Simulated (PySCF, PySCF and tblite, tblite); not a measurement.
# C₅H₆F₃N: a scan of pyramidal angle, part 4 of 4

PySCF and tblite. Atoms count from 0. The steps go on from the part before.

## (18) Couplings, coordinate held at -37.7: B3LYP/pcJ-1+6-31G*

What the job is given:

```
{"job": {"kind": "j", "xc": "B3LYP", "basis": {"default": "6-31G*", "H": "pcJ-1", "F": "pcJ-1", "N": "pcJ-1"}, "nuclei": ["H", "F", "N"], "every": 2, "pop": false}, "charge": 0, "multiplicity": 1}
C     -1.398405    -0.183099     2.323467
C     -1.357670    -0.193490     1.002984
C     -0.256839     0.395864     0.217731
N     -0.558187     0.838579    -1.097277
C      0.250671    -0.313087    -1.023018
C      1.732486    -0.240621    -1.315083
F      2.453951    -1.050516    -0.520839
F      2.225908     0.996878    -1.154612
F      2.015089    -0.604650    -2.577443
H     -0.614441     0.264008     2.912222
H     -2.215936    -0.622087     2.867246
H     -2.146326    -0.637394     0.413720
H      0.497091     0.920225     0.806988
H     -0.416510     1.717705    -1.558819
H     -0.191205    -1.249535    -1.349657
```

What it wrote:

```text
coarse grid: 13472 points
cycle   1  E = -548.2087531377  dE =  1.531e+00  |g| = 9.785e-01  |ddm| = 3.476e+00
cycle   2  E = -548.0065214471  dE =  2.022e-01  |g| = 1.529e+00  |ddm| = 1.434e+00
cycle   3  E = -548.3727969701  dE = -3.663e-01  |g| = 9.089e-02  |ddm| = 8.941e-01
cycle   4  E = -548.3743023036  dE = -1.505e-03  |g| = 4.604e-02  |ddm| = 1.191e-01
cycle   5  E = -548.3747898954  dE = -4.876e-04  |g| = 8.839e-03  |ddm| = 4.319e-02
cycle   6  E = -548.3748022914  dE = -1.240e-05  |g| = 4.084e-03  |ddm| = 8.648e-03
cycle   7  E = -548.3748059409  dE = -3.649e-06  |g| = 8.474e-04  |ddm| = 3.423e-03
final grid: 134080 points
cycle   8  E = -548.3699919952  dE = -1.460e-04  |g| = 7.692e-03  |ddm| = 2.163e-02
cycle   9  E = -548.3699851769  dE =  6.818e-06  |g| = 1.018e-02  |ddm| = 1.255e-02
cycle  10  E = -548.3700032842  dE = -1.811e-05  |g| = 9.074e-04  |ddm| = 6.830e-03
cycle  11  E = -548.3700034144  dE = -1.302e-07  |g| = 3.684e-04  |ddm| = 9.627e-04
cycle  12  E = -548.3700034441  dE = -2.970e-08  |g| = 8.232e-05  |ddm| = 3.721e-04
cycle  13  E = -548.3700034455  dE = -1.418e-09  |g| = 2.861e-05  |ddm| = 9.110e-05
cycle  14  E = -548.3700034457  dE = -1.926e-10  |g| = 8.264e-06  |ddm| = 2.881e-05
converged SCF energy = -548.3700034457

Indirect spin-spin couplings (Hz)
  i      j    bonds     total        FC       PSO       DSO        SD
  3 N    6 F    3      3.601     3.269     1.282     0.139    -1.088
  3 N    7 F    3      1.071     0.640     0.360    -0.046     0.116
  3 N    8 F    3      0.663     0.224     0.293     0.048     0.098
  3 N    9 H    4      0.839     0.755    -0.023     0.094     0.013
  3 N   10 H    4      0.211     0.126    -0.047     0.115     0.018
  3 N   11 H    3     -1.323    -1.272     0.031    -0.061    -0.021
  3 N   12 H    2      1.042     1.031    -0.094     0.109    -0.004
  3 N   13 H    1    -99.335   -96.731    -1.748    -0.438    -0.419
  3 N   14 H    2     -7.644    -7.585    -0.214     0.075     0.079
  6 F    7 F    2     73.942    42.603   -20.733    -0.233    52.305
  6 F    8 F    2     78.363    50.724   -27.143    -0.303    55.084
  6 F   11 H    5     -0.289    -0.070     0.426    -0.578    -0.066
  6 F   12 H    4      0.483    -0.209     0.341     0.576    -0.225
  6 F   13 H    4     -3.349    -1.827     0.286    -1.590    -0.218
  6 F   14 H    3     -2.806    -3.323     0.825    -0.151    -0.157
  7 F    8 F    2     71.368    40.192   -20.836    -0.250    52.261
  7 F   10 H    6     -0.219     0.012     0.519    -0.738    -0.013
  7 F   11 H    5      1.068     1.364     0.728    -0.985    -0.039
  7 F   12 H    4      1.652     1.293    -1.062     1.561    -0.140
  7 F   14 H    3     15.521    16.695     0.818    -2.004     0.011
  8 F    9 H    6     -0.900    -0.673     0.581    -0.732    -0.076
  8 F   10 H    6     -0.504    -0.481     0.617    -0.773     0.133
  8 F   11 H    5      0.336     0.307     0.638    -0.661     0.052
  8 F   12 H    4     -2.847    -1.878     0.468    -1.328    -0.110
  8 F   13 H    4      2.850     2.614     0.692    -0.359    -0.097
  8 F   14 H    3      1.614     1.360     0.309     0.375    -0.430
  9 H   10 H    2     -0.708     0.033     2.819    -3.561         -
  9 H   11 H    3     16.697    18.338     1.611    -3.251         -
  9 H   13 H    5     -0.666    -0.439     0.769    -0.996         -
  9 H   14 H    5     -0.199     0.131     0.543    -0.872         -
 10 H   11 H    3     11.541    12.082     0.132    -0.674         -
 10 H   12 H    4     -1.194    -0.559     0.873    -1.507         -
 10 H   13 H    5     -0.584    -0.258     0.969    -1.295         -
 11 H   12 H    3      7.748     8.723     1.704    -2.680         -
 11 H   14 H    4      0.257    -0.177    -0.952     1.387         -
 12 H   13 H    3      6.627     6.751     0.895    -1.020         -
 12 H   14 H    3     -0.321     0.424     1.646    -2.391         -
 13 H   14 H    3      2.597     2.869     2.670    -2.942         -
```

It took 45 s on 1 thread of Intel Xeon 6975P-C, shared host; peak memory 1.1 GiB.

Key values: HOMO -6.99 eV, LUMO -0.02 eV; dipole 1.78 D.

## (19) The scan in numbers

What the job is given:

```
{"job": {"smiles": "C=C[C@@H]1N[C@H]1C(F)(F)F", "charge": 0, "mult": 1, "motion": "pyramidal angle", "what": "nitrogen in a small ring", "atoms": [3], "drives": [{"terms": [["t", [13, 2, 4, 3], 0.3333333333333333], ["t", [2, 4, 13, 3], 0.3333333333333333], ["t", [4, 13, 2, 3], 0.3333333333333333]], "values": [-1.3, -1, -0.7, -0.35, 0, 0.35, 0.7, 1, 1.3], "scaled": true}], "study": "scan", "seed": 944, "jobs": [{"kind": "nmr", "xc": "revPBE", "basis": "pcSseg-1", "every": 1}, {"kind": "j", "xc": "B3LYP", "basis": {"default": "6-31G*", "H": "pcJ-1", "F": "pcJ-1", "N": "pcJ-1"}, "nuclei": ["H", "F", "N"], "every": 2}], "xc": "revPBE", "basis": "pcSseg-1", "kind": "scan"}, "charge": 0, "multiplicity": 1}
C     -1.394607    -0.186972     2.319781
C     -1.367118    -0.210765     0.999106
C     -0.285346     0.392070     0.199106
N     -0.619839     0.821847    -1.142336
C      0.233450    -0.325079    -1.005518
C      1.703291    -0.226933    -1.321904
F      2.444881    -1.024026    -0.534293
F      2.178450     1.019150    -1.162946
F      1.978468    -0.583910    -2.585835
H     -0.614005     0.282071     2.895784
H     -2.196466    -0.637816     2.876768
H     -2.152510    -0.675875     0.422086
H      0.438863     0.970174     0.769487
H     -0.154663     1.669571    -1.450595
H     -0.197263    -1.275517    -1.300605
```

What it wrote:

```text
coordinate    xTB      DFT (kcal/mol)
    56.90    4.744    1.185
    50.00    0.804    0.046
    37.60    5.267    6.630
    18.60   11.804   13.364
    -0.10   13.510   15.349
   -18.80   11.322   13.489
   -37.70    4.378    6.500
   -49.90    0.000    0.000
   -56.80    4.066    0.639
```

Shieldings (ppm) of atoms that vary much, hydrogens weighed ten times:

| coordinate (°) | DFT energy (kcal/mol) | H13 | N3 | H14 | F6 | H12 |
| --- | --- | --- | --- | --- | --- | --- |
| 56.9 | 1.19 | 32.14 | 213.8 | 29.60 | 235.8 | 29.36 |
| 50.0 | 0.05 | 31.00 | 210.6 | 29.54 | 237.8 | 29.23 |
| 37.6 | 6.63 | 29.02 | 212.9 | 29.33 | 240.2 | 29.02 |
| 18.6 | 13.36 | 27.55 | 219.3 | 29.16 | 242.9 | 28.77 |
| -0.1 | 15.35 | 27.07 | 219.5 | 29.12 | 240.9 | 28.73 |
| -18.8 | 13.49 | 27.32 | 216.7 | 29.19 | 238.8 | 28.78 |
| -37.7 | 6.50 | 28.63 | 211.4 | 29.47 | 236.4 | 28.94 |
| -49.9 | 0.00 | 30.37 | 211.4 | 29.73 | 236.1 | 29.16 |
| -56.8 | 0.64 | 31.38 | 218.8 | 29.83 | 237.4 | 29.27 |

Couplings (Hz) that vary most among those listed at every point:

| coordinate (°) | N3–H13 | F6–F7 | H12–H13 | H13–H14 | N3–H12 | N3–F6 |
| --- | --- | --- | --- | --- | --- | --- |
| 56.9 | -50.7 | 77.2 | 9.9 | 10.8 | -8.7 | 0.2 |
| 37.6 | -99.6 | 69.4 | 3.6 | 6.5 | -9.1 | -5.2 |
| -0.1 | -142.4 | 66.0 | -2.9 | -2.8 | -1.4 | -3.3 |
| -37.7 | -99.3 | 73.9 | 6.6 | 2.6 | 1.0 | 3.6 |
| -56.8 | -51.3 | 82.9 | 10.8 | 9.4 | 0.5 | 4.6 |

## (20) Outcome

What follows sums up all 4 parts.

| quantity | value |
| --- | --- |
| energy range along the scan | DFT 15.35, xTB 13.51 kcal/mol |
| range of σ(H13) | 27.07 to 32.14 ppm |

**Reading.** The coupling N3–H13 swings from -142.4 to -50.7 Hz along the coordinate. The DFT energy changes by 15.35 kcal/mol over the points computed, against kT of 0.59 kcal/mol at 298 K.
